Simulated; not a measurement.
# CaZr3: which structure is lowest, part 2 of 4

2 trial structures of CaZr3 are relaxed, then compared.

DFT PBE, scalar-relativistic, plane waves, PAW.

## 4. Full relaxation (candidate A)

Input file input.yaml:

```yaml
crystal:
  lattice:
    - [4.6502065821, 0.0, 0.0]
    - [0.0, 4.6502065821, 0.0]
    - [0.0, 0.0, 4.6502065821]
  atoms:
    - { symbol: Ca, position: [0.0, 0.0, 0.0] }
    - { symbol: Zr, position: [0.0, 0.5, 0.5] }
    - { symbol: Zr, position: [0.5, 0.0, 0.5] }
    - { symbol: Zr, position: [0.5, 0.5, 0.0] }
basis:
  ecutwfc: 420
kpoints:
  mp_grid: { grid: [10, 10, 10] }
hamiltonian:
  xc: pbe
scf:
  occupations: { method: gaussian, width: 0.1 }
output:
  forces: true
  stress: true
  eigenvalues: true
  write_density: true
  write_potential: true
  elf: true
  volumetric_format: npy
relax:
  adjacent_minimum: "off"
  f_tol: 0.01
  max_steps: 80
  cell: { stress_tol: 0.05 }
```

Launch:

```console
$ dft run input.yaml --threads 1 --pin off --max-ram 2560MiB --backend cpu --events-out ev --progress --plain --runs-dir out
```

Log, shortened:

```text
Warning: RAYON_NUM_THREADS=1 ignored (pool sized by the plan → 1); use --threads N
[...]
Pseudopotentials: kind: paw
Pseudopotential: Ca, paw, valence charge 10, recommended cutoff 420 eV (normal), Ca.paw
Pseudopotential: Zr, paw, valence charge 12, recommended cutoff 420 eV (normal), Zr.paw
Functional definition: PBE
[...]
Crystal: 4 atoms, lattice volume = 100.558 Å³
[...]
  cell:  # Å, volume = 100.7113 Å³
    - [4.652568645324643, 8.024708101613485e-36, 0.0]
    - [8.024708101613485e-36, 4.652568645324643, 0.0]
    - [8.024708101613482e-36, 0.0, 4.652568645324643]
  atoms:
    - { symbol: Ca, position: [9.706876946948597e-37, 1.8200394276529165e-37, 1.078541883095542e-37] }
    - { symbol: Zr, position: [-3.2356256488206834e-37, 0.5, 0.5] }
    - { symbol: Zr, position: [0.5, -8.763152799853932e-38, 0.5] }
    - { symbol: Zr, position: [0.5, 0.5, -1.6178128245584626e-37] }
```

Run time: 20 s. Hardware: 1 thread of Intel Xeon 6975P-C (Granite Rapids), shared host; peak memory 0.47 GiB.

Relaxation path:

| step | energy from step 1 (eV/cell) | largest force component (eV/Å) | pressure (GPa) | volume (Å³) |
| --- | --- | --- | --- | --- |
| 1 | 0.0000 | 0.0000 | 0.10 | 100.56 |
| 2 | 0.0000 | 0.0000 | -0.06 | 100.81 |
| 3 | 0.0000 | 0.0000 | 0.00 | 100.71 |
| 4 | 0.0000 | 0.0000 | 0.00 | 100.71 |

Step 1 is the start. Step 4 repeats the geometry before it on a plane-wave basis chosen anew for that cell, so its energy need not be comparable with the rows above.

|  | before | after | change |
| --- | --- | --- | --- |
| a (Å) | 4.650 | 4.653 | +0.1 % |
| b (Å) | 4.650 | 4.653 | +0.1 % |
| c (Å) | 4.650 | 4.653 | +0.1 % |
| volume (Å³/atom) | 25.14 | 25.18 | +0.2 % |
| shortest distance (Å) | 3.288 | 3.290 | +0.1 % |
| space group (0.01 Å) | Pm-3m | Pm-3m | same |

Forces and stress were held to the start's 48 operations: a distortion of lower symmetry was not tested.

Density in a lattice plane of the grid's cell (edges 4.65 and 4.65 Å, at 0.000 of the third edge), which holds Ca and Zr.

Ten even steps from ' ' (0.10 e/Å³) to '@' (6.96 e/Å³):
```
%%%%**--..                              ..--**%%
**++--::                                  ::--++
::::..                                      ..::
                                                
                                                
                        ..                      
                  ..::::--::::..                
                ..::==++++++==::..              
                ..--++++++++++--..              
                ::==++==--==++==::              
                ..--++++++++++--..              
                ..::==++++++==::..              
                  ..::::--::::..                
                        ..                      
                                                
                                                
::::..                                      ..::
**++--::                                  ::--++
%%%%**--..                              ..--**%%
@@@@##==..                              ..==##@@
```
Columns run along the first of these edges and rows up along the second, over one cell in 24 and 20 even steps from the bottom left corner. Atoms in the plane (fractional): Ca at (0.00, 0.00), Zr at (0.50, 0.50).

ELF in the same plane.

Ten even steps from '0' (0.00) to '9' (0.85):
```
999983013678887631038999
999962013567776531026999
998620013444444431002689
553100112222222221100135
110001111111111111110001
111222111235553211122211
444432113578887531123444
776532126898889862123567
887631147985358974113678
887631148972027984113678
887631147985358974113678
776532126898889862123567
444432113578887531123444
111222111235553211122211
110001111111111111110001
553100112222222221100135
998620013444444431002689
999962013567776531026999
999983013678887631038999
899994113688888631149999
```
Columns run along the first of these edges and rows up along the second, over one cell in 24 and 20 even steps from the bottom left corner. Atoms in the plane (fractional): Ca at (0.00, 0.00), Zr at (0.50, 0.50).

Both are smooth fields of the valence electrons: close to the nuclei they are not physical.

The highest ELF values outside the cores: 0.76 between the atoms, 2.3 Å from Zr.

## 5. Variant: xc_grid 1

Changes to input.yaml since step 4:

```diff
@@ -12,2 +12,3 @@
   ecutwfc: 420
+  xc_grid: 1
 kpoints:
@@ -20,8 +21,4 @@
   forces: true
+  eigenvalues: true
   stress: true
-  eigenvalues: true
-  write_density: true
-  write_potential: true
-  elf: true
-  volumetric_format: npy
 relax:
```

Launch:

```console
$ dft run input.yaml --threads 1 --pin off --max-ram 2560MiB --backend cpu --events-out ev --progress --plain --runs-dir out
```

Log, shortened:

```text
Warning: RAYON_NUM_THREADS=1 ignored (pool sized by the plan → 1); use --threads N
[...]
[... 4 set-up lines as earlier in the session ...]
[...]
Crystal: 4 atoms, lattice volume = 100.558 Å³
Basis set: ecut = 420 eV, 1935 PW (Γ)
[...]
  cell:  # Å, volume = 100.7114 Å³
    - [4.6525695727930065, 7.899322037525772e-36, -6.419766481290786e-35]
    - [-1.2049600758828994e-34, 4.6525695727930065, 0.0]
    - [-6.419766481290786e-35, 0.0, 4.6525695727930065]
  atoms:
    - { symbol: Ca, position: [6.471251297201914e-37, 1.8200394276132192e-37, 1.0785418830190293e-37] }
    - { symbol: Zr, position: [-2.157083765875246e-37, 0.5, 0.5] }
    - { symbol: Zr, position: [0.5, -8.763152799616991e-38, 0.5] }
    - { symbol: Zr, position: [0.5, 0.5, -1.6178128245407977e-37] }
```

Wall time 16 s (1 thread of Intel Xeon 6975P-C (Granite Rapids), shared host); peak memory 0.46 GiB.

```
    run     ending  energy change  pressure (GPa)  gap (eV)  force (eV/Å)  cycles  time
 step 4  converged              0             0.0      0.00          0.00       -  20 s
variant  converged   0.0 meV/atom             0.0      0.00          0.00       -  16 s
```

Changing the numerical grids hardly moves the energy: 0.0 meV/atom.

## 6. Candidate B: Cu3Pd type (P4/mmm, No. 123)

It takes space group P4/mmm (No. 123, tetragonal). The conventional cell has a = 4.205 Å, b = 4.205 Å, c = 4.161 Å, α = 90.00°, β = 90.00°, γ = 90.00°. Ca (site symmetry 4/mmm) has 12 Zr at 2.96 to 2.97 Å as nearest neighbours. Zr (site symmetry mmm) is surrounded by 4 Ca at 2.96 Å and 8 Zr at 2.96 to 2.97 Å. Zr (site symmetry 4/mmm) is surrounded by 8 Zr at 2.96 Å and 4 Ca at 2.97 Å.

```cif
data_structure
_symmetry_space_group_name_H-M 'P 1'
_symmetry_Int_Tables_number 1
_cell_length_a 4.2045
_cell_length_b 4.2045
_cell_length_c 4.1613
_cell_angle_alpha 90.000
_cell_angle_beta 90.000
_cell_angle_gamma 90.000
_cell_volume 73.56
loop_
_atom_site_label
_atom_site_type_symbol
_atom_site_fract_x
_atom_site_fract_y
_atom_site_fract_z
_atom_site_occupancy
Ca1 Ca 0.00000 0.00000 0.00000 1
Zr1 Zr 0.00000 0.50000 0.50000 1
Zr2 Zr 0.50000 0.00000 0.50000 1
Zr3 Zr 0.50000 0.50000 0.00000 1
```

## 7. A first look at the start (candidate B)

Input file input.yaml:

```yaml
crystal:
  lattice:
    - [4.204528308, 0.0, 0.0]
    - [0.0, 4.204528308, 0.0]
    - [0.0, 0.0, 4.1613116254]
  atoms:
    - { symbol: Ca, position: [0.0, 0.0, 0.0] }
    - { symbol: Zr, position: [0.0, 0.5, 0.5] }
    - { symbol: Zr, position: [0.5, 0.0, 0.5] }
    - { symbol: Zr, position: [0.5, 0.5, 0.0] }
basis:
  ecutwfc: 420
kpoints:
  mp_grid: { grid: [4, 4, 4] }
hamiltonian:
  xc: pbe
scf:
  occupations: { method: gaussian, width: 0.1 }
  lower_state_search: "off"
output:
  forces: true
  stress: true
  eigenvalues: true
```

Launch:

```console
$ dft run input.yaml --threads 1 --pin off --max-ram 2560MiB --backend cpu --events-out ev --progress --plain --runs-dir out
```

Log, shortened:

```text
Warning: RAYON_NUM_THREADS=1 ignored (pool sized by the plan → 1); use --threads N
[...]
[... 4 set-up lines as earlier in the session ...]
[...]
Crystal: 4 atoms, lattice volume = 73.564 Å³
[...]
--- Forces (eV/Å), atoms counted from 1 ---
  atom   1  Ca    -0.00000000     0.00000000     0.00000000
  atom   2  Zr     0.00000000     0.00000000     0.00000000
  atom   3  Zr     0.00000000    -0.00000000    -0.00000000
  atom   4  Zr     0.00000000    -0.00000000    -0.00000000
[...]
--- Stress (GPa, compression-positive) ---
       34.684683      -0.000000      -0.000000
       -0.000000      34.684683       0.000000
       -0.000000      -0.000000      35.175139
  P = ⅓ Tr σ = 34.8482 GPa (348.482 kbar)
--- Band table (eV; the first three rows and the last of 18) ---
[...]
```

Wall time 1.2 s (1 thread of Intel Xeon 6975P-C (Granite Rapids), shared host); peak memory 0.37 GiB.

From the probe: pressure 34.8 GPa, largest force 0.00 eV/Å, gap on this mesh none (metal). Stress or forces are large, so a loose relaxation on a coarse mesh comes first.

[end of part 2 of 4]
